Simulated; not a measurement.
**H₂ on a two-dimensional sheet of Ge of the honeycomb type: bond length against height over the surface**

A grid of calculations on H₂ on a two-dimensional sheet of Ge of the honeycomb type (8 atoms of substrate and one adsorbate in a 2 × 2 cell), to see where the energy is lowest and how it rises around there.

Computed with an electronic-structure code (DFT PBE+D3(BJ), scalar-relativistic, plane waves, PAW, unless a step's input says otherwise).

6 further runs of the same task are left out: 6 set aside as unsound or not needed. Runs told in other sessions of the task aren't counted.

**1. The system as given**

Symmetry: P-3m1, No. 164, trigonal system. Conventional cell: a = 4.023 Å, b = 4.023 Å, c = 28.000 Å, α = 90.00°, β = 90.00°, γ = 120.00°. Ge (site symmetry 3m) has 3 Ge at 2.42 Å in its first shell of neighbours.

Coordinates:

```cif
data_structure
_symmetry_space_group_name_H-M 'P 1'
_symmetry_Int_Tables_number 1
_cell_length_a 4.0227
_cell_length_b 4.0227
_cell_length_c 28.0000
_cell_angle_alpha 90.000
_cell_angle_beta 90.000
_cell_angle_gamma 120.000
_cell_volume 392.39
loop_
_atom_site_label
_atom_site_type_symbol
_atom_site_fract_x
_atom_site_fract_y
_atom_site_fract_z
_atom_site_occupancy
Ge1 Ge 0.33333 0.66667 0.51222 1
Ge2 Ge 0.66667 0.33333 0.48778 1
```

This sheet was relaxed beforehand with the same method; its gap on the mesh is none (metal).

**2. The grid**

Atoms count from 1 in the order of the input.

H2 lies flat over one site of a rigid substrate while its bond length and height are varied.

- distance H9-H10: 8 values from 0.650 to 2.650 Å
- height of the H2 axis above the plane of Ge1: 9 values from 0.45 to 3.60 Å

Nothing else is relaxed. Points are written as (first, second).

Below, 8 of the grid's runs; all are launched alike.

**3. Point (0.919 Å, 2.60 Å)**

The cell repeats along c, and a dipole correction in the vacuum removes the field between the copies.

The input, input.yaml:

```yaml
crystal:
  lattice:
    - [8.045379068, 0.0, 0.0]
    - [-4.022689534, 6.967502656, 0.0]
    - [0.0, 0.0, 18.6842610241]
  atoms:
    - { symbol: Ge, position: [0.1666666667, 0.3333333333, 0.2507062505] }
    - { symbol: Ge, position: [0.1666666667, 0.8333333333, 0.2507062505] }
    - { symbol: Ge, position: [0.6666666667, 0.3333333333, 0.2507062505] }
    - { symbol: Ge, position: [0.6666666667, 0.8333333333, 0.2507062505] }
    - { symbol: Ge, position: [0.3333333333, 0.1666666667, 0.2140839284] }
    - { symbol: Ge, position: [0.3333333333, 0.6666666667, 0.2140839284] }
    - { symbol: Ge, position: [0.8333333333, 0.1666666667, 0.2140839284] }
    - { symbol: Ge, position: [0.8333333333, 0.6666666667, 0.2140839284] }
    - { symbol: H, position: [0.717025488, 0.782974512, 0.389860804] }
    - { symbol: H, position: [0.782974512, 0.717025488, 0.389860804] }
basis:
  ecutwfc: 420
kpoints:
  mp_grid: { grid: [6, 6, 1] }
hamiltonian:
  xc: pbe
  pseudopotentials: { kind: paw, paw: { folder: soft_1 } }
  dispersion: d3bj
scf:
  occupations: { method: gaussian, width: 0.1 }
output:
  forces: true
  eigenvalues: true
efield:
  axis: 3
  dipole_correction: true
  ramp_width: 0.04
```

Run with:

```console
$ dft run input.yaml --threads 2 --pin off --max-ram 6144MiB --backend cpu --events-out ev --progress --plain --runs-dir out
```

Output, cut to the lines that bear on the results:

```text
Warning: RAYON_NUM_THREADS=2 ignored (pool sized by the plan → 2); use --threads N
[...]
Pseudopotentials: kind: paw
Pseudopotential: Ge, paw, valence charge 14, recommended cutoff 420 eV (normal), <dir>
Pseudopotential: H, paw, valence charge 1, recommended cutoff 420 eV (normal), <dir>
Functional definition: PBE
[...]
Crystal: 10 atoms, lattice volume = 1047.369 Å³
Basis set: ecut = 420 eV, 20493 PW (Γ), exchange–correlation on 108×108×250 points (8 copies of the dense FFT grid, shifted against one another)
Bands: 69, of which v1, the nominal top of the filled ones, is band 57 counted from 1 (56 counted from 0)
Symmetry: 2 space group operations
Space group: Cm (ITA 8), of the structure as read, at distance tolerance 1.0e-4 Å
k-points: 13 of 36 (time reversal used)
[...]
SCF iter   1: F=—  HF=-34389.578434 eV  |F-HF|=—  |Δ(HF+E_count)|=         —  Δρ=1.66e-2  dr2=3.04e0  ethr=2.64e-3  p=0.000 e·Å  D=4.72e-7 V/Å  ΔV_dip=-0.00 eV  dr2_dipole=1.52e-4  V_vac-E_F(+/−)=5.57/5.57 eV  ⟨swp⟩=1.8  Hψ=4851  notcnv=0
[...]
SCF iter   8: F=-34388.720531 eV  HF=-34388.720531 eV  |F-HF|=5.41e-8  |Δ(HF+E_count)|=   3.22e-7  Δρ=1.89e-6  dr2=4.07e-8  ethr=8.77e-11  p=0.017 e·Å  D=2.91e-3 V/Å  ΔV_dip=-0.05 eV  dr2_dipole=7.69e-11  V_vac-E_F(+/−)=4.44/4.49 eV  ⟨swp⟩=16.7  Hψ=4765  notcnv=0
[...]
SCF converged after 8 iterations
Free energy (F): -34388.720531 eV
[...]
E sigma→0 (E₀):  -34388.717798 eV
Entropy (-TS):   -0.005468 eV (-0.547 meV/atom)
Fermi energy:    -2.220741 eV
Dipole field:    D = 0.002911 V/Å  (p = 0.016848 e·Å, saw-weighted, corrected)
Work function:   Φ+ = 4.4369 eV   Φ− = 4.4912 eV
Levels:          The Fermi level and band energies are counted from a zero that moves with the ramp; work functions are not
[...]
--- Forces (eV/Å), atoms counted from 1 ---
  atom   1  Ge    -0.01286117     0.00742540     0.01964845
  atom   2  Ge    -0.05304232    -0.01982547     0.00851953
  atom   3  Ge    -0.00935180     0.05584873     0.00851953
  atom   4  Ge    -0.05974482     0.03449369    -0.16475668
  atom   5  Ge     0.00888013    -0.00512695     0.01153936
  atom   6  Ge     0.02369384    -0.00215012    -0.01181386
  atom   7  Ge     0.01370898    -0.01944441    -0.01181386
  atom   8  Ge     0.05985894    -0.03455958    -0.12778627
[...]
--- Band table (eV; the first three rows and the last of 13) ---
[...]
```

Wall time 18 s (2 threads of Intel Xeon 6975P-C (Granite Rapids), shared host); peak memory 1.5 GiB.

Read from this run: work function 4.44 eV (top face), 4.49 eV (bottom face); gap on the mesh 0.07 eV, too small against the smearing to count; dipole along +c 0.017 e·Å per cell.

**4. The run at (0.919 Å, 3.60 Å)**

Edit input.yaml of step 3 so:

```diff
@@ -14,4 +14,4 @@
     - { symbol: Ge, position: [0.8333333333, 0.6666666667, 0.2140839284] }
-    - { symbol: H, position: [0.717025488, 0.782974512, 0.389860804] }
-    - { symbol: H, position: [0.782974512, 0.717025488, 0.389860804] }
+    - { symbol: H, position: [0.717025488, 0.782974512, 0.4433817861] }
+    - { symbol: H, position: [0.782974512, 0.717025488, 0.4433817861] }
 basis:
```

Run with:

```console
$ dft run input.yaml --threads 2 --pin off --max-ram 6144MiB --backend cpu --events-out ev --progress --plain --runs-dir out
```

Output, cut to the lines that bear on the results:

```text
[...]
SCF converged after 8 iterations
Free energy (F): -34388.780536 eV
[...]
E sigma→0 (E₀):  -34388.777405 eV
Entropy (-TS):   -0.006262 eV (-0.626 meV/atom)
Fermi energy:    -2.227251 eV
Dipole field:    D = 0.000070 V/Å  (p = 0.000403 e·Å, saw-weighted, corrected)
Work function:   Φ+ = 4.4667 eV   Φ− = 4.4680 eV
Levels:          The Fermi level and band energies are counted from a zero that moves with the ramp; work functions are not
[...]
--- Forces (eV/Å), atoms counted from 1 ---
  atom   1  Ge    -0.00058949     0.00034034     0.00704141
  atom   2  Ge    -0.00928241    -0.00330225     0.00750383
  atom   3  Ge    -0.00178137     0.00968993     0.00750383
  atom   4  Ge     0.00418233    -0.00241467     0.00893900
  atom   5  Ge     0.00102094    -0.00058944     0.00230981
  atom   6  Ge     0.00382748     0.00104180    -0.00033213
  atom   7  Ge     0.00101151    -0.00383559    -0.00033213
  atom   8  Ge     0.00141234    -0.00081541    -0.00465163
[...]
--- Band table (eV; the first three rows and the last of 13) ---
[...]
```

Run time: 18 s. Hardware: 2 threads of Intel Xeon 6975P-C (Granite Rapids), shared host; peak memory 1.6 GiB.

Read from this run: work function 4.47 eV; gap on the mesh 6 meV, too small against the smearing to count.

**5. Point (1.495 Å, 1.09 Å)**

Edit input.yaml of step 4 so:

```diff
@@ -14,4 +14,4 @@
     - { symbol: Ge, position: [0.8333333333, 0.6666666667, 0.2140839284] }
-    - { symbol: H, position: [0.717025488, 0.782974512, 0.4433817861] }
-    - { symbol: H, position: [0.782974512, 0.717025488, 0.4433817861] }
+    - { symbol: H, position: [0.6963581116, 0.8036418884, 0.309044121] }
+    - { symbol: H, position: [0.8036418884, 0.6963581116, 0.309044121] }
 basis:
```

Run with:

```console
$ dft run input.yaml --threads 2 --pin off --max-ram 6144MiB --backend cpu --events-out ev --progress --plain --runs-dir out
```

Output, cut to the lines that bear on the results:

```text
Warning: RAYON_NUM_THREADS=2 ignored (pool sized by the plan → 2); use --threads N
[...]
Pseudopotentials: kind: paw
Pseudopotential: Ge, paw, valence charge 14, recommended cutoff 420 eV (normal), <dir>
Pseudopotential: H, paw, valence charge 1, recommended cutoff 420 eV (normal), <dir>
Functional definition: PBE
[...]
Crystal: 10 atoms, lattice volume = 1047.369 Å³
Basis set: ecut = 420 eV, 20493 PW (Γ), exchange–correlation on 108×108×250 points (8 copies of the dense FFT grid, shifted against one another)
Bands: 69, of which v1, the nominal top of the filled ones, is band 57 counted from 1 (56 counted from 0)
Symmetry: 2 space group operations
Space group: Cm (ITA 8), of the structure as read, at distance tolerance 1.0e-4 Å
k-points: 13 of 36 (time reversal used)
[...]
SCF converged after 9 iterations
Free energy (F): -34385.220537 eV
[...]
E sigma→0 (E₀):  -34385.216235 eV
Entropy (-TS):   -0.008605 eV (-0.860 meV/atom)
Fermi energy:    -2.177565 eV
Dipole field:    D = 0.003810 V/Å  (p = 0.022051 e·Å, saw-weighted, corrected)
Work function:   Φ+ = 4.3687 eV   Φ− = 4.4400 eV
Levels:          The Fermi level and band energies are counted from a zero that moves with the ramp; work functions are not
[...]
--- Forces (eV/Å), atoms counted from 1 ---
  atom   1  Ge     0.05060427    -0.02921639     0.06935957
  atom   2  Ge     0.55469950     0.09724218    -0.01159577
  atom   3  Ge     0.19313555    -0.52900495    -0.01159577
  atom   4  Ge    -4.98983394     2.88088197   -13.17505449
  atom   5  Ge    -0.08383382     0.04840148    -0.13896827
  atom   6  Ge    -0.45813293    -0.13023473    -0.22047667
  atom   7  Ge    -0.11627988     0.46187212    -0.22047667
  atom   8  Ge     0.38120302    -0.22008767     0.63168551
[...]
--- Band table (eV; the first three rows and the last of 13) ---
[...]
```

Wall time 18 s (2 threads of Intel Xeon 6975P-C (Granite Rapids), shared host); peak memory 1.6 GiB.

This gives work function 4.37 eV (top face), 4.44 eV (bottom face); gap on the mesh 0.06 eV, too small against the smearing to count; dipole along +c 0.022 e·Å per cell.

**6. The run at (1.495 Å, 1.73 Å)**

Edit input.yaml of step 5 so:

```diff
@@ -14,4 +14,4 @@
     - { symbol: Ge, position: [0.8333333333, 0.6666666667, 0.2140839284] }
-    - { symbol: H, position: [0.6963581116, 0.8036418884, 0.309044121] }
-    - { symbol: H, position: [0.8036418884, 0.6963581116, 0.309044121] }
+    - { symbol: H, position: [0.6963581116, 0.8036418884, 0.3432975495] }
+    - { symbol: H, position: [0.8036418884, 0.6963581116, 0.3432975495] }
 basis:
```

Run with:

```console
$ dft run input.yaml --threads 2 --pin off --max-ram 6144MiB --backend cpu --events-out ev --progress --plain --runs-dir out
```

Output, cut to the lines that bear on the results:

```text
[...]
SCF converged after 10 iterations
Free energy (F): -34386.671312 eV
[...]
E sigma→0 (E₀):  -34386.665865 eV
Entropy (-TS):   -0.010895 eV (-1.089 meV/atom)
Fermi energy:    -2.386481 eV
Dipole field:    D = -0.010325 V/Å  (p = -0.059764 e·Å, saw-weighted, corrected)
Work function:   Φ+ = 4.7411 eV   Φ− = 4.5481 eV
Levels:          The Fermi level and band energies are counted from a zero that moves with the ramp; work functions are not
[...]
--- Forces (eV/Å), atoms counted from 1 ---
  atom   1  Ge    -0.09690957     0.05595077     0.06385600
  atom   2  Ge     0.06685234    -0.01524176     0.08565618
  atom   3  Ge     0.04662592    -0.05027495     0.08565618
  atom   4  Ge    -0.22105164     0.12762423     1.25429353
  atom   5  Ge     0.03074177    -0.01774877    -0.14241179
  atom   6  Ge    -0.24521605    -0.19769830    -0.15046861
  atom   7  Ge     0.04860373     0.31121248    -0.15046861
  atom   8  Ge     0.56065681    -0.32369536     0.37395969
[...]
--- Band table (eV; the first three rows and the last of 13) ---
[...]
```

It took 21 s on 2 threads of Intel Xeon 6975P-C (Granite Rapids), shared host; peak memory 1.6 GiB.

This gives work function 4.74 eV (top face), 4.55 eV (bottom face); dipole along +c -0.060 e·Å per cell.

[end of part 1 of 2]
